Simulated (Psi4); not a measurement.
# BHLYP/def2-TZVP (core potential) run of HgH2 (SMILES [H][Hg][H])

Aim: the vertical singlet–triplet gap of HgH2 at BHLYP/def2-TZVP (core potential), from 2 runs. 

The results are computed with Psi4 1.11.

### Step 1. Starting point

HgH2 has 3 atoms, charge 0, and is taken as a singlet. As SMILES, `[H][Hg][H]`. Geometry: a GFN2-xTB relaxation, a rough one for these elements and not checked as a minimum.

Bond lengths: Hg1–H2 1.733 Å, Hg1–H3 1.736 Å. Angles: H2–Hg1–H3 180.0°.

### Step 2. Energy and gradient at BHLYP/def2-TZVP (core potential)

Input file job.inp:

```
memory 1.6 GB

molecule geom {
  0 1
  Hg     0.000190     0.000100     0.001060
  H     -0.019640    -0.024220     1.733430
  H      0.019450     0.024120    -1.734490
  symmetry c1
  no_reorient
  no_com
}

set puream true
set e_convergence 1e-09
set d_convergence 1e-08
set scf_type pk
set dft_radial_points 99
set dft_spherical_points 590

e, wfn = gradient('bhhlyp/def2-TZVP', return_wfn=True)
oeprop(wfn, 'MAYER_INDICES', 'DIPOLE', 'WIBERG_LOWDIN_INDICES', title='BHHLYP')
```

The run is started by

```bash
$ psi4 job.inp job.out -n 1
```

job.out:

```text
[...]
    !!!  WARNING: ECP capability is in beta. Please check occupations closely.  !!!
[...]
  Running in c1 symmetry.
[...]
  Nuclear repulsion =   12.357984899491246
[...]
  Multiplicity = 1
[...]
  Nalpha       = 11
  Nbeta        = 11
[...]
    Number of basis functions: 55
[...]
   @RKS iter   1:  -154.50103789222288   -7.17645e-01   2.74173e-03 ADIIS/DIIS
[...]
   @RKS iter   9:  -154.52223659202764   -1.79057e-12   3.54839e-09 DIIS
[...]
    Orbital Energies [Eh]
    ---------------------
    Doubly Occupied:
       1A     -4.729780     2A     -2.808094     3A     -2.806483
       4A     -2.806483     5A     -0.588331     6A     -0.542459
       7A     -0.542459     8A     -0.541152     9A     -0.541152
      10A     -0.403112    11A     -0.331497
[...]
  @RKS Final Energy:  -154.52223659202764
   => Energetics <=
    Nuclear Repulsion Energy =             12.3579848994912460
    One-Electron Energy =                -295.0571169401704310
    Two-Electron Energy =                 135.8481477680280420
    DFT Exchange-Correlation Energy =      -7.6712523193765190
    Empirical Dispersion Energy =           0.0000000000000000
    VV10 Nonlocal Energy =                  0.0000000000000000
    Total Energy =                       -154.5222365920276388
[...]
  -Total Gradient:
     Atom            X                  Y                   Z
    ------   -----------------  -----------------  -----------------
       1        0.000023716889     0.000008952046     0.000600994801
       2       -0.000262080808    -0.000313934727     0.021901710525
       3        0.000238363823     0.000304982628    -0.022502705559
[...]
 Multipole Moments:
 ------------------------------------------------------------------------------------
     Multipole            Electronic (a.u.)      Nuclear  (a.u.)        Total (a.u.)
 ------------------------------------------------------------------------------------
 L = 1.  Multiply by 2.5417464519 to convert [e a0] to [Debye]
 Dipole X            :         -0.0066666            0.0068219            0.0001553
 Dipole Y            :         -0.0035254            0.0035905            0.0000651
 Dipole Z            :         -0.0349807            0.0380591            0.0030784
 Magnitude           :                                                    0.0030830
[...]
```

Wall time 9 s (1 thread of Intel Xeon Platinum 8488C (Sapphire Rapids), shared host); peak memory 0.47 GiB.

### Step 3. The triplet, same level

Input file input.dat:

```
memory 1600 mb

molecule geom {
  0 3
  Hg     0.000190     0.000100     0.001060
  H     -0.019640    -0.024220     1.733430
  H      0.019450     0.024120    -1.734490
  symmetry c1
  no_reorient
  no_com
}

set reference uks
set puream true
set e_convergence 1e-09
set d_convergence 1e-08
set scf_type pk
set dft_radial_points 99
set dft_spherical_points 590
set maxiter 200

e, wfn = gradient("bhhlyp/def2-TZVP", return_wfn=True)
oeprop(wfn, "MULLIKEN_CHARGES", "QUADRUPOLE", "WIBERG_LOWDIN_INDICES", title="BHHLYP")
```

The run is started by

```bash
$ psi4 input.dat output.dat -n 1
```

output.dat:

```text
[...]
    !!!  WARNING: ECP capability is in beta. Please check occupations closely.  !!!
[...]
  Running in c1 symmetry.
[...]
  Nuclear repulsion =   12.357984899491246
[...]
  Multiplicity = 3
[...]
  Nalpha       = 12
  Nbeta        = 10
[...]
    Number of basis functions: 55
[...]
   @UKS iter   1:  -154.29027363807091   -5.06881e-01   2.34241e-03 DIIS/ADIIS
[...]
   @UKS iter  23:  -154.30756841956062    8.17693e-10   8.81102e-09 DIIS
[...]
   @S^2 Observed:                2.033700993E+00
[...]
  @UKS Final Energy:  -154.30756841956062
   => Energetics <=
    Nuclear Repulsion Energy =             12.3579848994912460
    One-Electron Energy =                -294.0794833184825166
    Two-Electron Energy =                 135.0322488851542175
    DFT Exchange-Correlation Energy =      -7.6183188857235971
    Empirical Dispersion Energy =           0.0000000000000000
    VV10 Nonlocal Energy =                  0.0000000000000000
    Total Energy =                       -154.3075684195606243
[...]
  -Total Gradient:
     Atom            X                  Y                   Z
    ------   -----------------  -----------------  -----------------
       1        0.000219514991    -0.000003190322     0.000150306025
       2       -0.000178956386    -0.000083845292     0.006054942491
       3       -0.000040584952     0.000087036278    -0.006205254022
[...]
 Multipole Moments:
 ------------------------------------------------------------------------------------
     Multipole            Electronic (a.u.)      Nuclear  (a.u.)        Total (a.u.)
 ------------------------------------------------------------------------------------
 L = 1.  Multiply by 2.5417464519 to convert [e a0] to [Debye]
 Dipole X            :         -0.0032363            0.0068219            0.0035856
 Dipole Y            :         -0.0035041            0.0035905            0.0000864
 Dipole Z            :         -0.0440429            0.0380591           -0.0059838
 Magnitude           :                                                    0.0069764
 L = 2.  Multiply by 1.3450342976 to convert [e a0^2] to [Debye ang]
 Quadrupole XX       :        -28.8844993            0.0027310          -28.8817683
 Quadrupole XY       :          0.0049325            0.0033754            0.0083079
[...]
  Mulliken Charges: (a.u.)
   Center  Symbol    Alpha    Beta     Spin     Total
       1    HG    10.63919  9.66927  0.96992 -0.30846
       2     H     0.67955  0.16668  0.51287  0.15377
       3     H     0.68125  0.16405  0.51721  0.15470
   Total alpha = 12.00000, Total beta = 10.00000, Total charge =  0.00000
  Wiberg Bond Indices using Orthogonal Lowdin Orbitals:
  Total Bond Index:
  Irrep: 1 Size: 3 x 3
[...]
```

Run time: 19 s. Hardware: 1 thread of Intel Xeon Platinum 8488C (Sapphire Rapids), shared host; peak memory 0.47 GiB.

### Step 4. Outcome

At BHLYP/def2-TZVP (core potential):

```
                                        quantity          value
                           singlet: total energy  -154.52224 Eh
                          singlet: dipole moment         0.01 D
                            singlet: HOMO energy       -9.02 eV
                            singlet: LUMO energy       -0.30 eV
                          singlet: HOMO–LUMO gap        8.72 eV
               singlet: largest force on an atom     1.157 eV/Å
                           triplet: total energy  -154.30757 Eh
                          triplet: dipole moment         0.02 D
     triplet: HOMO energy (highest over α and β)       -3.35 eV
                                   triplet: ⟨S²⟩          2.034
               triplet: largest force on an atom     0.319 eV/Å
vertical energy of the triplet above the singlet       5.841 eV
```

In words: At this shape the triplet lies 5.84 eV (564 kJ/mol) above the singlet. The largest force (singlet) is 1.16 eV/Å: the shape isn't a stationary point for this species at this level. Mulliken charges (triplet) run from -0.31 on Hg1 to +0.15 on H3.
